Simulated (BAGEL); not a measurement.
# BN2H3O (SMILES NBN=O) at B3LYP/6-31G(d) (density fitting with qzvpp-jkfit, spherical functions)

What is the energy change on altering one bond length of BN2H3O at B3LYP/6-31G* (density fitting with qzvpp-jkfit, spherical functions)? 

The calculation is run with BAGEL 1.2.2.

1 further run of the same task is left out (set aside as unsound or not needed).

**1. Starting point**

The species is BN2H3O (7 atoms), meant as a singlet with charge 0. SMILES: `NBN=O`. The coordinates come from a GFN2-xTB relaxation. This is one conformer, not always the lowest.

Bond lengths: N1–B2 1.411 Å, B2–N3 1.326 Å, N3–O4 1.205 Å, N1–H5 1.001 Å, N1–H6 1.002 Å, B2–H7 1.177 Å. Angles: N1–B2–N3 128.4°, B2–N3–O4 167.1°, N1–B2–H7 122.7°, N3–B2–H7 108.9°, B2–N1–H5 122.7°, B2–N1–H6 123.0°, H5–N1–H6 114.0°.

**2. The energy at B3LYP/6-31G(d) (density fitting with qzvpp-jkfit, spherical functions)**

input.json

```json
{ "bagel" : [

{
  "title" : "molecule",
  "basis" : "6-31gs.json",
  "df_basis" : "qzvpp-jkfit",
  "angstrom" : true,
  "geometry" : [
    { "atom" : "N", "xyz" : [   -0.784880,    0.812420,   -0.165400 ] },
    { "atom" : "B", "xyz" : [    0.263760,   -0.125890,   -0.272270 ] },
    { "atom" : "N", "xyz" : [    0.680290,   -1.001610,    0.632390 ] },
    { "atom" : "O", "xyz" : [    1.269260,   -1.825240,    1.286200 ] },
    { "atom" : "H", "xyz" : [   -1.026970,    1.440160,   -0.906780 ] },
    { "atom" : "H", "xyz" : [   -1.286590,    0.975180,    0.686960 ] },
    { "atom" : "H", "xyz" : [    0.885130,   -0.275010,   -1.261110 ] }
  ]
},
{ "title" : "ks", "xc_func" : "b3lyp" },
{ "title" : "print", "file" : "orbitals.molden", "orbitals" : true }

]}
```

The basis set 6-31G* is read from a file made from the Basis Set Exchange's data (not shown).

Started as:

```console
BAGEL_NUM_THREADS=1 BAGEL input.json > input.out
```

The log of the run:

```text
* using 1 threads per process

  ===============================================================
  ===============================================================

  *** Geometry ***

  { "atom" : "N", "xyz" : [     -1.483208,      1.535251,     -0.312561 ] },
  { "atom" : "B", "xyz" : [      0.498434,     -0.237898,     -0.514516 ] },
  { "atom" : "N", "xyz" : [      1.285562,     -1.892769,      1.195044 ] },
  { "atom" : "O", "xyz" : [      2.398554,     -3.449204,      2.430566 ] },
  { "atom" : "H", "xyz" : [     -1.940692,      2.721508,     -1.713566 ] },
  { "atom" : "H", "xyz" : [     -2.431303,      1.842823,      1.298166 ] },
  { "atom" : "H", "xyz" : [      1.672653,     -0.519694,     -2.383153 ] },

  Number of auxiliary basis functions:      360

  Since a DF basis is specified, we compute 2- and 3-index integrals:
    o Being stored without compression. Storage requirement is 0.011 GB

  Number of basis functions:       62
  Number of electrons      :       30

    * METHOD: MOLECULE                             0.09

  *** Kohn-Sham DFT ***

    * Removing 11722 points whose weight is below 1.00e-10
    * Grid points: 92620

  === Nuclear Repulsion ===
   100.8775602462

       - DIIS with orbital gradients will be used.

  === KS iteration (b3lyp / 6-31gs.json) ===
      0       -187.81264845          0.14801810           0.17
      1       -172.97399154          0.17223169           0.16
      2       -149.56691877          0.18166662           0.16
      3       -202.98396392          0.16327594           0.16
      4       -210.76440528          0.04972206           0.16
      5       -208.44205134          0.09775787           0.16
      6       -211.05237814          0.02864500           0.16
      7       -210.94585276          0.03673784           0.16
      8       -209.63292190          0.06427395           0.16
      9       -211.27776985          0.01073356           0.16
     10       -211.31435280          0.00345172           0.16
     11       -211.31563284          0.00234379           0.16
     12       -211.31697014          0.00036101           0.16
     13       -211.31700347          0.00007890           0.16
     14       -211.31700482          0.00002585           0.16
     15       -211.31700498          0.00000950           0.16
     16       -211.31700500          0.00000159           0.16
     17       -211.31700500          0.00000106           0.16
     18       -211.31700500          0.00000031           0.16
     19       -211.31700500          0.00000026           0.16
     20       -211.31700500          0.00000014           0.16
     21       -211.31700500          0.00000006           0.16
     22       -211.31700500          0.00000003           0.16
     23       -211.31700500          0.00000002           0.16
     24       -211.31700500          0.00000002           0.16
     25       -211.31700500          0.00000001           0.16
    * SCF iteration converged.

    * Permanent dipole moment:
           (    0.567323,    -0.727912,     0.169171) a.u.

    * METHOD: KS                                   4.46

    * METHOD: PRINT                                0.01

  ===============================================================
```

Run time: 4.8 s. Hardware: 1 thread of Arm Neoverse V2, shared host; peak memory 0.28 GiB.

**3. The distorted shape, same level**

dft.json

```json
{ "bagel" : [

{
  "title" : "molecule",
  "basis" : "6-31gs.json",
  "df_basis" : "qzvpp-jkfit",
  "angstrom" : true,
  "geometry" : [
    { "atom" : "N", "xyz" : [   -0.961583,    1.059526,   -0.361557 ] },
    { "atom" : "B", "xyz" : [    0.087057,    0.121216,   -0.468427 ] },
    { "atom" : "N", "xyz" : [    0.503587,   -0.754504,    0.436233 ] },
    { "atom" : "O", "xyz" : [    1.269260,   -1.825240,    1.286200 ] },
    { "atom" : "H", "xyz" : [   -1.203673,    1.687266,   -1.102937 ] },
    { "atom" : "H", "xyz" : [   -1.463293,    1.222286,    0.490803 ] },
    { "atom" : "H", "xyz" : [    0.708427,   -0.027904,   -1.457267 ] }
  ]
},
{
  "title" : "ks",
  "xc_func" : "b3lyp"
},
{
  "title" : "print",
  "file" : "orbitals.molden",
  "orbitals" : true
}

]}
```

The basis set 6-31G* is read from a file made from the Basis Set Exchange's data (not shown).

Started as:

```console
BAGEL_NUM_THREADS=1 BAGEL dft.json > dft.out
```

The log of the run:

```text
* using 1 threads per process

  ===============================================================
  ===============================================================

  *** Geometry ***

  { "atom" : "N", "xyz" : [     -1.817129,      2.002214,     -0.683244 ] },
  { "atom" : "B", "xyz" : [      0.164514,      0.229065,     -0.885199 ] },
  { "atom" : "N", "xyz" : [      0.951642,     -1.425806,      0.824361 ] },
  { "atom" : "O", "xyz" : [      2.398554,     -3.449204,      2.430566 ] },
  { "atom" : "H", "xyz" : [     -2.274612,      3.188471,     -2.084249 ] },
  { "atom" : "H", "xyz" : [     -2.765223,      2.309786,      0.927483 ] },
  { "atom" : "H", "xyz" : [      1.338733,     -0.052731,     -2.753836 ] },

  Number of auxiliary basis functions:      360

  Since a DF basis is specified, we compute 2- and 3-index integrals:
    o Being stored without compression. Storage requirement is 0.011 GB

  Number of basis functions:       62
  Number of electrons      :       30

    * METHOD: MOLECULE                             0.09

  *** Kohn-Sham DFT ***

    * Removing 11324 points whose weight is below 1.00e-10
    * Grid points: 93018

  === Nuclear Repulsion ===
    93.1344918857

       - DIIS with orbital gradients will be used.

  === KS iteration (b3lyp / 6-31gs.json) ===
      0       -190.11646598          0.13923432           0.17
      1       -175.36573550          0.16667456           0.16
      2       -154.72047553          0.18986165           0.16
      3       -207.44903225          0.09640288           0.16
      4       -203.69502247          0.12405804           0.16
      5       -207.08006445          0.10809434           0.16
      6       -207.07743938          0.11418425           0.16
      7       -193.25270596          0.14955702           0.16
      8       -211.01212367          0.02814789           0.16
      9       -208.14755522          0.09841086           0.16
     10       -211.18672116          0.01116408           0.16
     11       -211.21007091          0.00627060           0.16
     12       -211.21753386          0.00235185           0.16
     13       -211.21871386          0.00074663           0.16
     14       -211.21887032          0.00020801           0.16
     15       -211.21888165          0.00005027           0.16
     16       -211.21888354          0.00003120           0.16
     17       -211.21888464          0.00001639           0.16
     18       -211.21888520          0.00001054           0.16
     19       -211.21888576          0.00000469           0.16
     20       -211.21888587          0.00000397           0.16
     21       -211.21888590          0.00000271           0.16
     22       -211.21888591          0.00000049           0.16
     23       -211.21888591          0.00000050           0.16
     24       -211.21888591          0.00000017           0.16
     25       -211.21888591          0.00000009           0.16
     26       -211.21888591          0.00000002           0.16
     27       -211.21888591          0.00000004           0.16
     28       -211.21888591          0.00000001           0.16
    * SCF iteration converged.

    * Permanent dipole moment:
           (    0.762502,    -1.083943,     0.510923) a.u.

    * METHOD: KS                                   5.03

    * METHOD: PRINT                                0.01

  ===============================================================
```

Run time: 5.4 s. Hardware: 1 thread of Arm Neoverse V2, shared host; peak memory 0.28 GiB.

**4. Results**

Level: B3LYP/6-31G* (density fitting with qzvpp-jkfit, spherical functions).

| quantity | value |
| --- | --- |
| first shape: total energy | -211.31700 Eh |
| first shape: dipole moment | 2.38 D |
| first shape: HOMO energy | -5.37 eV |
| first shape: LUMO energy | -2.94 eV |
| first shape: HOMO–LUMO gap | 2.43 eV |
| distorted shape: total energy | -211.21889 Eh |
| distorted shape: dipole moment | 3.61 D |
| distorted shape: HOMO energy | -6.61 eV |
| distorted shape: LUMO energy | -4.51 eV |
| distorted shape: HOMO–LUMO gap | 2.10 eV |
| energy change with the N3–O4 bond stretched from 1.205 to 1.567 Å | 2.670 eV |

In words: With the N3–O4 bond stretched from 1.205 to 1.567 Å the energy rises by 2.67 eV (258 kJ/mol). The first shape isn't relaxed at this level, so the change isn't measured from a minimum.
